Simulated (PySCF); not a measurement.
# CH5ClFPSi (SMILES FC(Cl)[SiH2]P) at 4 levels

Wanted: a comparison of 4 runs (HF/STO-3G, HF/def2-SVP, PBE0/def2-SVP, TPSS/aug-cc-pVDZ) of CH5ClFPSi. 

The results are computed with PySCF 2.14.0.

## 1. The molecule

CH5ClFPSi has 10 atoms, charge 0, and is taken as a singlet. SMILES: `FC(Cl)[SiH2]P`. Geometry: relaxed at GFN2-xTB. This is one conformer, not always the lowest.

Bond lengths: F1–C2 1.362 Å, C2–Cl3 1.788 Å, C2–Si4 1.943 Å, Si4–P5 2.238 Å, C2–H6 1.094 Å, Si4–H7 1.460 Å, Si4–H8 1.464 Å, P5–H9 1.385 Å, P5–H10 1.388 Å. Some angles: F1–C2–Cl3 108.1°, F1–C2–Si4 111.2°, Cl3–C2–Si4 108.7°, C2–Si4–P5 110.4°, F1–C2–H6 106.4°, Cl3–C2–H6 106.7°, Si4–C2–H6 115.5°, C2–Si4–H7 105.8°, C2–Si4–H8 105.5°, P5–Si4–H7 111.5°.

## 2. Energy and forces at HF/STO-3G (run 1)

File calc.py:

```python
# FC(Cl)[SiH2]P
import pyscf.grad
from pyscf import gto, scf

mol = gto.M(
    atom='''
F     -0.618299    -3.632413     2.896138
C     -0.093163    -1.239093     2.106516
Cl     3.123075    -0.560304     2.886443
Si    -0.515328    -0.914325    -1.525708
P      0.069221     3.100171    -2.723095
H     -1.261090     0.023640     3.255110
H      1.364892    -2.588018    -2.653081
H     -3.108940    -1.728079    -2.044854
H      2.339878     3.395479    -1.454088
H     -1.300226     4.142922    -0.743380
''',
    basis='sto-3g',
    max_memory=1860,
    unit='bohr',
    charge=0,
    verbose=3,
)

mf = scf.RHF(mol)
mf.conv_tol = 1e-10
mf.kernel()
if not mf.converged:
    mf = mf.newton().run(mf.mo_coeff, mf.mo_occ)

etot = mf.e_tot
print('Final energy', etot)
grad = mf.Gradients().kernel()
mf.analyze()
```

Run with:

```
OMP_NUM_THREADS=1 python calc.py
```

What it wrote:

```text
converged SCF energy = -1215.46411799813
Final energy -1215.4641179981277
--------------- RHF gradients ---------------
         x                y                z
0 F     0.0045401599     0.0228981836    -0.0060116315
1 C     0.0271725022     0.0032268067     0.0284182088
2 Cl    -0.0350901322    -0.0108505497    -0.0119951548
3 Si     0.0051150093    -0.0058359026    -0.0011218456
4 P     0.0006267927     0.0108070124    -0.0108126987
5 H     0.0009500589    -0.0112273275     0.0018744498
6 H     0.0167285453    -0.0102980284    -0.0069326030
7 H    -0.0218541374    -0.0037945437    -0.0019503489
8 H     0.0020232533     0.0017968537     0.0037428293
9 H    -0.0002120521     0.0032774956     0.0047887946
----------------------------------------------
**** MO energy ****
MO #1   energy= -103.671794770396  occ= 2
MO #2   energy= -78.9286057263299  occ= 2
MO #3   energy= -68.0039538126809  occ= 2
MO #4   energy= -25.9603512373119  occ= 2
MO #5   energy= -11.1420568193467  occ= 2
MO #6   energy= -10.3585073589885  occ= 2
MO #7   energy= -7.80249108567994  occ= 2
MO #8   energy= -7.79711289390194  occ= 2
MO #9   energy= -7.79699365385162  occ= 2
MO #10  energy= -7.24819677647621  occ= 2
MO #11  energy= -5.98994250367294  occ= 2
MO #12  energy= -5.07155479325798  occ= 2
MO #13  energy= -5.07129867691035  occ= 2
MO #14  energy= -5.0689977573629   occ= 2
MO #15  energy= -4.01550495304275  occ= 2
MO #16  energy= -4.01433956780203  occ= 2
MO #17  energy= -4.0142371007977   occ= 2
MO #18  energy= -1.52239394574258  occ= 2
MO #19  energy= -1.05013651796493  occ= 2
MO #20  energy= -0.8474861695454   occ= 2
MO #21  energy= -0.810752712003292 occ= 2
MO #22  energy= -0.686868339908145 occ= 2
MO #23  energy= -0.611646405770036 occ= 2
MO #24  energy= -0.561946820045144 occ= 2
MO #25  energy= -0.551012541837346 occ= 2
MO #26  energy= -0.491675652963308 occ= 2
MO #27  energy= -0.45200015197618  occ= 2
MO #28  energy= -0.433058664680941 occ= 2
MO #29  energy= -0.408686679616186 occ= 2
MO #30  energy= -0.391777495638213 occ= 2
MO #31  energy= -0.386108739012292 occ= 2
MO #32  energy= -0.350508523743418 occ= 2
MO #33  energy= -0.285957367661867 occ= 2
MO #34  energy= 0.364971870553982  occ= 0
MO #35  energy= 0.365459622285178  occ= 0
MO #36  energy= 0.450813123076109  occ= 0
MO #37  energy= 0.454842209235428  occ= 0
MO #38  energy= 0.494756081219818  occ= 0
MO #39  energy= 0.575126891232868  occ= 0
MO #40  energy= 0.585833429032452  occ= 0
MO #41  energy= 0.629817220740684  occ= 0
MO #42  energy= 0.689197227818638  occ= 0
 ** Mulliken atomic charges  **
charge of    0F =     -0.10194
charge of    1C =     -0.01290
charge of    2Cl =     -0.18426
charge of    3Si =      0.50318
charge of    4P =      0.19724
charge of    5H =      0.03777
charge of    6H =     -0.12018
charge of    7H =     -0.12852
charge of    8H =     -0.08980
charge of    9H =     -0.10060
Dipole moment(X, Y, Z, Debye): -2.00203,  0.63489, -1.28802
```

It took 1.8 s on 1 thread of Intel Xeon 6975P-C (Granite Rapids), shared host; peak memory 0.12 GiB.

## 3. Energy and forces at HF/def2-SVP (run 2)

File job.py:

```python
import pyscf.grad
from pyscf import gto, scf

mol = gto.Mole()
mol.atom = [
    ('F', (-0.327190, -1.922190, 1.532570)),
    ('C', (-0.049300, -0.655700, 1.114720)),
    ('Cl', (1.652660, -0.296500, 1.527440)),
    ('Si', (-0.272700, -0.483840, -0.807370)),
    ('P', (0.036630, 1.640540, -1.441000)),
    ('H', (-0.667340, 0.012510, 1.722530)),
    ('H', (0.722270, -1.369520, -1.403950)),
    ('H', (-1.645180, -0.914460, -1.082090)),
    ('H', (1.238210, 1.796810, -0.769470)),
    ('H', (-0.688050, 2.192340, -0.393380)),
]
mol.verbose = 4
mol.max_memory = 1860
mol.basis = 'def2-svp'
mol.build()

mf = scf.RHF(mol)
mf.conv_tol = 1e-10
mf.kernel()
if not mf.converged:
    mf = mf.newton().run(mf.mo_coeff, mf.mo_occ)

e_final = mf.e_tot
print('Final energy', e_final)
grad = mf.Gradients().kernel()
mf.analyze()
```

Run with:

```
OMP_NUM_THREADS=1 python job.py
```

What it wrote:

```text
PySCF version 2.14.0

[... 82 lines left out ...]
One-electron Energy =                -2403.260040549269434
[... 11 lines left out ...]
MO #7   energy= -8.03530401687835  occ= 2
[... 9 lines left out ...]
MO #17  energy= -4.26377180329032  occ= 2
[... 9 lines left out ...]
MO #27  energy= -0.54468991682781  occ= 2
[... 9 lines left out ...]
MO #37  energy= 0.162397051260919  occ= 0
[... 9 lines left out ...]
MO #47  energy= 0.531624721532378  occ= 0
[... 9 lines left out ...]
MO #57  energy= 0.789932980765623  occ= 0
[... 9 lines left out ...]
MO #67  energy= 1.03971161057358   occ= 0
[... 9 lines left out ...]
MO #77  energy= 1.31710500161463   occ= 0
[... 9 lines left out ...]
MO #87  energy= 1.86170012542867   occ= 0
[... 9 lines left out ...]
MO #97  energy= 2.43924958537888   occ= 0
[... 9 lines left out ...]
MO #107 energy= 4.19143090011544   occ= 0
[... 81 lines left out ...]
pop of  4 P 3dz^2         0.00412
pop of  4 P 3dxz          0.01164
pop of  4 P 3dx2-y2       0.01144
pop of  5 H 1s            0.87635
pop of  5 H 2s            0.01192
pop of  5 H 2px           0.00087
pop of  5 H 2py           0.00089
pop of  5 H 2pz           0.00097
pop of  6 H 1s            1.10608
pop of  6 H 2s            0.00392
pop of  6 H 2px           0.00246
pop of  6 H 2py           0.00198
pop of  6 H 2pz           0.00084
pop of  7 H 1s            1.11941
pop of  7 H 2s            0.00352
pop of  7 H 2px           0.00439
pop of  7 H 2py           0.00054
pop of  7 H 2pz           0.00022
pop of  8 H 1s            0.99613
pop of  8 H 2s            0.00741
pop of  8 H 2px           0.00396
pop of  8 H 2py           0.00028
pop of  8 H 2pz           0.00163
pop of  9 H 1s            1.01171
pop of  9 H 2s            0.00577
pop of  9 H 2px           0.00122
pop of  9 H 2py           0.00119
pop of  9 H 2pz           0.00323
 ** Mulliken atomic charges  **
charge of    0F =     -0.33667
charge of    1C =      0.08521
charge of    2Cl =     -0.14891
charge of    3Si =      0.63962
charge of    4P =     -0.07235
charge of    5H =      0.10899
charge of    6H =     -0.11528
charge of    7H =     -0.12808
charge of    8H =     -0.00941
charge of    9H =     -0.02312
Dipole moment(X, Y, Z, Debye): -1.11240,  1.20405, -0.56178
```

Run time: 7.2 s. Hardware: 1 thread of Intel Xeon 6975P-C (Granite Rapids), shared host; peak memory 0.24 GiB.

Run 3 isn't shown in full; the table further down has it.

## 4. Energy and forces at TPSS/aug-cc-pVDZ (run 4)

File job.py:

```python
# FC(Cl)[SiH2]P
import pyscf.grad
from pyscf import gto, dft

molecule = gto.M(
    atom='''
F     -0.327190    -1.922190     1.532570
C     -0.049300    -0.655700     1.114720
Cl     1.652660    -0.296500     1.527440
Si    -0.272700    -0.483840    -0.807370
P      0.036630     1.640540    -1.441000
H     -0.667340     0.012510     1.722530
H      0.722270    -1.369520    -1.403950
H     -1.645180    -0.914460    -1.082090
H      1.238210     1.796810    -0.769470
H     -0.688050     2.192340    -0.393380
''',
    basis='aug-cc-pvdz',
    charge=0,
    max_memory=1860,
    verbose=3,
)

mf = dft.RKS(molecule)
mf.xc = 'tpss'
mf.conv_tol = 1e-10
mf.grids.level = 5
mf.kernel()
if not mf.converged:
    mf = mf.newton().run(mf.mo_coeff, mf.mo_occ)

e_final = mf.e_tot
print('Final energy', e_final)
grad = mf.Gradients().kernel()
dip = mf.dip_moment()
pop, q = mf.mulliken_pop()
```

Run with:

```
OMP_NUM_THREADS=1 python job.py
```

What it wrote:

```text
converged SCF energy = -1232.10205653785
Final energy -1232.102056537847
[... 8 lines left out ...]
Dipole moment(X, Y, Z, Debye): -1.04579,  0.99172, -0.50514
[... 144 lines left out ...]
pop of  6 H 3py           0.00437
pop of  6 H 3pz           0.01565
pop of  7 H 1s            0.75109
pop of  7 H 2s            0.00049
pop of  7 H 3s            0.02255
pop of  7 H 2px           0.00805
pop of  7 H 2py           0.00199
pop of  7 H 2pz           0.00132
pop of  7 H 3px          -0.00252
pop of  7 H 3py           0.00924
pop of  7 H 3pz           0.00679
pop of  8 H 1s            0.74201
pop of  8 H 2s           -0.23116
pop of  8 H 3s            0.00070
pop of  8 H 2px           0.00983
pop of  8 H 2py           0.00380
pop of  8 H 2pz           0.00649
pop of  8 H 3px           0.00524
pop of  8 H 3py          -0.00162
pop of  8 H 3pz          -0.01614
pop of  9 H 1s            0.74469
pop of  9 H 2s           -0.19087
pop of  9 H 3s            0.00309
pop of  9 H 2px           0.00509
pop of  9 H 2py           0.00544
pop of  9 H 2pz           0.00918
pop of  9 H 3px           0.01328
pop of  9 H 3py           0.00100
pop of  9 H 3pz          -0.01717
 ** Mulliken atomic charges  **
charge of    0F =     -0.39175
charge of    1C =      0.37913
charge of    2Cl =     -0.14636
charge of    3Si =      0.03818
charge of    4P =     -1.03126
charge of    5H =     -0.22680
charge of    6H =      0.27075
charge of    7H =      0.20100
charge of    8H =      0.48084
charge of    9H =      0.42627
```

It took 1.7 min on 1 thread of Intel Xeon 6975P-C (Granite Rapids), shared host; peak memory 2.3 GiB.

## 5. Overview of the runs

```
run             level  integration grid   energy (Eh)  dipole moment (D)  HOMO energy (eV)  LUMO energy (eV)  wall time
  1         HF/STO-3G                 –  -1215.464118               2.46             -7.78              9.93      1.8 s
  2       HF/def2-SVP                 –  -1228.915334               1.73            -10.39              3.80      7.2 s
  3     PBE0/def2-SVP                 5  -1230.989738               1.37             -7.66              0.32       26 s
  4  TPSS/aug-cc-pVDZ                 5  -1232.102057               1.53             -6.67             -0.87    1.7 min
```

## 6. Outcome

| quantity | value |
| --- | --- |
| run 4: total energy | -1232.10206 Eh |
| run 4: dipole moment | 1.53 D |
| run 4: HOMO energy | -6.67 eV |
| run 4: LUMO energy | -0.87 eV |
| run 4: HOMO–LUMO gap | 5.80 eV |
| run 4: largest force on an atom | 1.570 eV/Å |

**Reading.** The dipole moment (its size) runs from 1.37 D (PBE0/def2-SVP) to 2.46 D (HF/STO-3G). The two ends differ in method and basis. The HOMO–LUMO gap runs from 5.80 eV (TPSS/aug-cc-pVDZ) to 17.71 eV (HF/STO-3G). Totals of different functionals can't be ranked against each other. In run 1 the basis is minimal, so the values are rough. All runs together took 2.3 min, the longest 1.7 min.
